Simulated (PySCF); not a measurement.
# MoH2O2F4 (SMILES [OH][Mo]([OH])([F])([F])([F])[F]): levels of theory compared

We compute a comparison of 6 runs (HF/STO-3G, HF/3-21G, HF/def2-SVP, TPSSh/3-21G, PBE0/def2-SVP, TPSSh/def2-SVP) of MoH2O2F4. 

The calculation is run with PySCF 2.14.0.

1 further run of the same task is left out (set aside as unsound or not needed).

### Step 1. The system as given

MoH2O2F4: 9 atoms, total charge 0, spin state singlet. As SMILES, `[OH][Mo]([OH])([F])([F])([F])[F]`. The coordinates come from a PBE0-D4/def2-TZVP relaxation. This is one conformer, not always the lowest.

Bond lengths: O1–Mo2 1.830 Å, Mo2–O3 1.845 Å, Mo2–F4 1.838 Å, Mo2–F5 1.854 Å, Mo2–F6 1.832 Å, Mo2–F7 1.857 Å, O1–H8 0.962 Å, O3–H9 0.963 Å. Some angles: O1–Mo2–O3 94.1°, O1–Mo2–F4 99.3°, O1–Mo2–F5 84.5°, O1–Mo2–F6 91.5°, O1–Mo2–F7 170.0°, O3–Mo2–F4 166.4°, O3–Mo2–F5 95.6°, O3–Mo2–F6 91.8°, O3–Mo2–F7 83.1°, F4–Mo2–F5 88.1°.

### Step 2. Energy and gradient at HF/STO-3G (run 1)

The input, job.py:

```python
import pyscf.grad
from pyscf import gto

mol = gto.Mole()
mol.atom = [
    ('O', (-1.667300, 0.347500, -0.116700)),
    ('Mo', (0.036500, -0.302000, 0.039300)),
    ('O', (0.738100, 1.304100, 0.615500)),
    ('F', (-0.270500, -2.055400, -0.417900)),
    ('F', (0.158300, 0.085300, -1.769700)),
    ('F', (-0.278500, -0.846700, 1.759600)),
    ('F', (1.825400, -0.787200, -0.067600)),
    ('H', (-2.124900, 0.752800, -0.859800)),
    ('H', (1.671400, 1.455300, 0.800100)),
]
mol.basis = 'sto-3g'
mol.verbose = 4
mol.max_memory = 1860
mol.build()

mf = mol.RHF()
mf.conv_tol = 1e-10
mf.kernel()
if not mf.converged:
    mf = mf.newton().run(mf.mo_coeff, mf.mo_occ)

e_tot = mf.e_tot
print('E = %.10f Eh' % e_tot)
grad = mf.Gradients().kernel()
mf.analyze()
```

On the command line:

```
OMP_NUM_THREADS=1 python job.py
```

Log:

```text
PySCF version 2.14.0

[... 89 lines left out ...]
Two-electron Coulomb Energy =         2782.187066213143680
[... 7 lines left out ...]
MO #5   energy= -94.347003791107   occ= 2
[... 5 lines left out ...]
MO #11  energy= -20.2683801206234  occ= 2
[... 5 lines left out ...]
MO #17  energy= -9.09334162012948  occ= 2
[... 5 lines left out ...]
MO #23  energy= -2.02558125419052  occ= 2
[... 5 lines left out ...]
MO #29  energy= -1.26358468592817  occ= 2
[... 5 lines left out ...]
MO #35  energy= -0.54738026376729  occ= 2
[... 5 lines left out ...]
MO #41  energy= -0.442997781283664 occ= 2
[... 5 lines left out ...]
MO #47  energy= -0.389284198865686 occ= 2
[... 5 lines left out ...]
MO #53  energy= 0.365996640586776  occ= 0
[... 5 lines left out ...]
MO #59  energy= 0.808555367933715  occ= 0
[... 32 lines left out ...]
pop of  1 Mo 4dxz         0.55572
pop of  1 Mo 4dx2-y2      0.66138
pop of  2 O 1s            1.99989
pop of  2 O 2s            1.73017
pop of  2 O 2px           1.33029
pop of  2 O 2py           1.62911
pop of  2 O 2pz           1.74876
pop of  3 F 1s            1.99995
pop of  3 F 2s            1.93838
pop of  3 F 2px           1.85088
pop of  3 F 2py           1.67451
pop of  3 F 2pz           1.85940
pop of  4 F 1s            1.99995
pop of  4 F 2s            1.94125
pop of  4 F 2px           1.89112
pop of  4 F 2py           1.85141
pop of  4 F 2pz           1.67018
pop of  5 F 1s            1.99995
pop of  5 F 2s            1.93827
pop of  5 F 2px           1.83844
pop of  5 F 2py           1.86322
pop of  5 F 2pz           1.68817
pop of  6 F 1s            1.99995
pop of  6 F 2s            1.94093
pop of  6 F 2px           1.65629
pop of  6 F 2py           1.88053
pop of  6 F 2pz           1.86774
pop of  7 H 1s            0.81939
pop of  8 H 1s            0.82857
 ** Mulliken atomic charges  **
charge of    0O =     -0.43701
charge of    1Mo =      1.87370
charge of    2O =     -0.43821
charge of    3F =     -0.32312
charge of    4F =     -0.35391
charge of    5F =     -0.32804
charge of    6F =     -0.34544
charge of    7H =      0.18061
charge of    8H =      0.17143
Dipole moment(X, Y, Z, Debye): -0.36103,  1.84811, -0.15315
```

Run time: 19 s. Hardware: 1 thread of Intel Xeon at 2.50GHz (Skylake/Cascade Lake), shared host; peak memory 0.13 GiB.

### Step 3. Energy and gradient at HF/3-21G (run 2)

The input, input.py:

```python
import pyscf.grad
from pyscf import gto

mol = gto.M(
    atom='''
O     -3.150740     0.656680    -0.220531
Mo     0.068975    -0.570697     0.074266
O      1.394807     2.464392     1.163126
F     -0.511171    -3.884143    -0.789717
F      0.299144     0.161194    -3.344248
F     -0.526289    -1.600031     3.325162
F      3.449506    -1.487592    -0.127745
H     -4.015479     1.422586    -1.624787
H      3.158488     2.750118     1.511970
''',
    unit='bohr',
    verbose=4,
    charge=0,
    max_memory=1860,
    spin=0,
    basis='3-21g',
)

calc0 = mol.RHF()
calc0.conv_tol = 1e-10
calc0.kernel()
if not calc0.converged:
    calc0 = calc0.newton().run(calc0.mo_coeff, calc0.mo_occ)

etot = calc0.e_tot
print(f'total energy: {etot:.8f} hartree')
grad = calc0.Gradients().kernel()
dip = calc0.dip_moment()
pop, q = calc0.mulliken_pop()
```

On the command line:

```
OMP_NUM_THREADS=1 python input.py
```

Log:

```text
PySCF version 2.14.0

[... 77 lines left out ...]
converged SCF energy = -4502.25463080914
total energy: -4502.25463081 hartree
[... 11 lines left out ...]
Dipole moment(X, Y, Z, Debye): -0.66070,  3.55847, -0.29935
[... 65 lines left out ...]
pop of  4 F 2s            0.44507
pop of  4 F 3s            1.55101
pop of  4 F 2px           0.84210
pop of  4 F 2py           0.82769
pop of  4 F 2pz           0.77084
pop of  4 F 3px           1.02275
pop of  4 F 3py           1.01578
pop of  4 F 3pz           0.98375
pop of  5 F 1s            1.98534
pop of  5 F 2s            0.44720
pop of  5 F 3s            1.55277
pop of  5 F 2px           0.81965
pop of  5 F 2py           0.83807
pop of  5 F 2pz           0.77790
pop of  5 F 3px           1.00296
pop of  5 F 3py           1.01147
pop of  5 F 3pz           0.98159
pop of  6 F 1s            1.98533
pop of  6 F 2s            0.44546
pop of  6 F 3s            1.55143
pop of  6 F 2px           0.77209
pop of  6 F 2py           0.84064
pop of  6 F 2pz           0.82789
pop of  6 F 3px           0.97634
pop of  6 F 3py           1.02158
pop of  6 F 3pz           1.01663
pop of  7 H 1s            0.39148
pop of  7 H 2s            0.12357
pop of  8 H 1s            0.39512
pop of  8 H 2s            0.13101
 ** Mulliken atomic charges  **
charge of    0O =     -0.72667
charge of    1Mo =      2.19707
charge of    2O =     -0.72001
charge of    3F =     -0.41058
charge of    4F =     -0.44429
charge of    5F =     -0.41696
charge of    6F =     -0.43738
charge of    7H =      0.48495
charge of    8H =      0.47386
```

Run time: 17 s. Hardware: 1 thread of Intel Xeon at 2.50GHz (Skylake/Cascade Lake), shared host; peak memory 0.19 GiB.

Runs 3 to 5 aren't shown in full; the table further down has their settings and results.

### Step 4. Energy and forces at TPSSh/def2-SVP (core potential) (run 6)

The input, calc.py:

```python
# [OH][Mo]([OH])([F])([F])([F])[F]
from pyscf import gto, dft

mol = gto.Mole()
mol.atom = [
    ('O', (-1.667300, 0.347500, -0.116700)),
    ('Mo', (0.036500, -0.302000, 0.039300)),
    ('O', (0.738100, 1.304100, 0.615500)),
    ('F', (-0.270500, -2.055400, -0.417900)),
    ('F', (0.158300, 0.085300, -1.769700)),
    ('F', (-0.278500, -0.846700, 1.759600)),
    ('F', (1.825400, -0.787200, -0.067600)),
    ('H', (-2.124900, 0.752800, -0.859800)),
    ('H', (1.671400, 1.455300, 0.800100)),
]
mol.verbose = 4
mol.ecp = {'Mo': 'def2-svp'}
mol.max_memory = 1860
mol.basis = 'def2-svp'
mol.build()

calc0 = dft.RKS(mol)
calc0.xc = 'tpssh'
calc0.grids.level = 5
calc0.conv_tol = 1e-10
calc0.kernel()
if not calc0.converged:
    calc0 = calc0.newton().run(calc0.mo_coeff, calc0.mo_occ)

e_final = calc0.e_tot
print('Final energy', e_final)
grad = calc0.nuc_grad_method().kernel()
calc0.analyze()
```

On the command line:

```
OMP_NUM_THREADS=1 python calc.py
```

Log:

```text
PySCF version 2.14.0

[... 86 lines left out ...]
converged SCF energy = -618.966487347145
[... 26 lines left out ...]
MO #5   energy= -19.1390185950731  occ= 2
[... 11 lines left out ...]
MO #17  energy= -0.579285065065885 occ= 2
[... 11 lines left out ...]
MO #29  energy= -0.392562618949663 occ= 2
[... 11 lines left out ...]
MO #41  energy= 0.0354019372344005 occ= 0
[... 11 lines left out ...]
MO #53  energy= 0.400145170312922  occ= 0
[... 11 lines left out ...]
MO #65  energy= 1.17028951981254   occ= 0
[... 11 lines left out ...]
MO #77  energy= 1.39154988781067   occ= 0
[... 11 lines left out ...]
MO #89  energy= 1.93901820017129   occ= 0
[... 11 lines left out ...]
MO #101 energy= 2.96709471229785   occ= 0
[... 11 lines left out ...]
MO #113 energy= 3.12979891640712   occ= 0
[... 11 lines left out ...]
MO #125 energy= 39.3006294468244   occ= 0
[... 98 lines left out ...]
pop of  5 F 3dxy          0.00022
pop of  5 F 3dyz          0.00111
pop of  5 F 3dz^2         0.00121
pop of  5 F 3dxz          0.00114
pop of  5 F 3dx2-y2       0.00025
pop of  6 F 1s            1.99996
pop of  6 F 2s            1.94461
pop of  6 F 3s            0.01354
pop of  6 F 2px           1.77676
pop of  6 F 2py           1.88286
pop of  6 F 2pz           1.89879
pop of  6 F 3px           0.00945
pop of  6 F 3py           0.00387
pop of  6 F 3pz           0.00715
pop of  6 F 3dxy          0.00096
pop of  6 F 3dyz          0.00018
pop of  6 F 3dz^2         0.00037
pop of  6 F 3dxz          0.00109
pop of  6 F 3dx2-y2       0.00089
pop of  7 H 1s            0.61536
pop of  7 H 2s            0.01884
pop of  7 H 2px           0.00129
pop of  7 H 2py           0.00131
pop of  7 H 2pz           0.00173
pop of  8 H 1s            0.62206
pop of  8 H 2s            0.01772
pop of  8 H 2px           0.00165
pop of  8 H 2py           0.00152
pop of  8 H 2pz           0.00105
 ** Mulliken atomic charges  **
charge of    0O =     -0.72890
charge of    1Mo =      2.93727
charge of    2O =     -0.76743
charge of    3F =     -0.50363
charge of    4F =     -0.57435
charge of    5F =     -0.53995
charge of    6F =     -0.54048
charge of    7H =      0.36146
charge of    8H =      0.35601
Dipole moment(X, Y, Z, Debye): -0.72359,  3.06268, -0.13018
```

Wall time 3.4 min (1 thread of Intel Xeon at 2.50GHz (Skylake/Cascade Lake), shared host); peak memory 1.3 GiB.

### Step 5. All runs side by side

```tsv
run	level	core potential	integration grid	energy (Eh)	dipole moment (D)	HOMO energy (eV)	LUMO energy (eV)	wall time
1	HF/STO-3G	–	–	-4477.087299	1.89	-10.35	3.13	19 s
2	HF/3-21G	–	–	-4502.254631	3.63	-14.97	-2.53	17 s
3	HF/def2-SVP (core potential)	def2-svp	–	-615.775760	3.59	-15.50	-1.92	59 s
4	TPSSh/3-21G	–	5	-4506.860117	2.98	-9.04	-4.80	2.7 min
5	PBE0/def2-SVP (core potential)	def2-svp	5	-618.428788	3.25	-10.68	-4.61	3 min
6	TPSSh/def2-SVP (core potential)	def2-svp	5	-618.966487	3.15	-9.62	-4.85	3.4 min
```

### Step 6. Summary of results

| quantity | value |
| --- | --- |
| run 6: total energy | -618.96649 Eh |
| run 6: dipole moment | 3.15 D |
| run 6: HOMO energy | -9.62 eV |
| run 6: LUMO energy | -4.85 eV |
| run 6: HOMO–LUMO gap | 4.77 eV |
| run 6: largest force on an atom | 0.526 eV/Å |

In words: The dipole moment (its size) runs from 1.89 D (HF/STO-3G) to 3.63 D (HF/3-21G). The HOMO–LUMO gap runs from 4.24 eV (TPSSh/3-21G) to 13.58 eV (HF/def2-SVP). The two ends differ in method and basis and core potential. Totals of different functionals can't be ranked against each other. Some runs of one species differ in core potentials or relativity; totals across that change don't compare. In run 1 the basis is minimal, so the values are rough. In runs 1, 2, 4 relativity is left out where basis or elements ask for it. All runs together took 11 min, the longest 3.4 min.
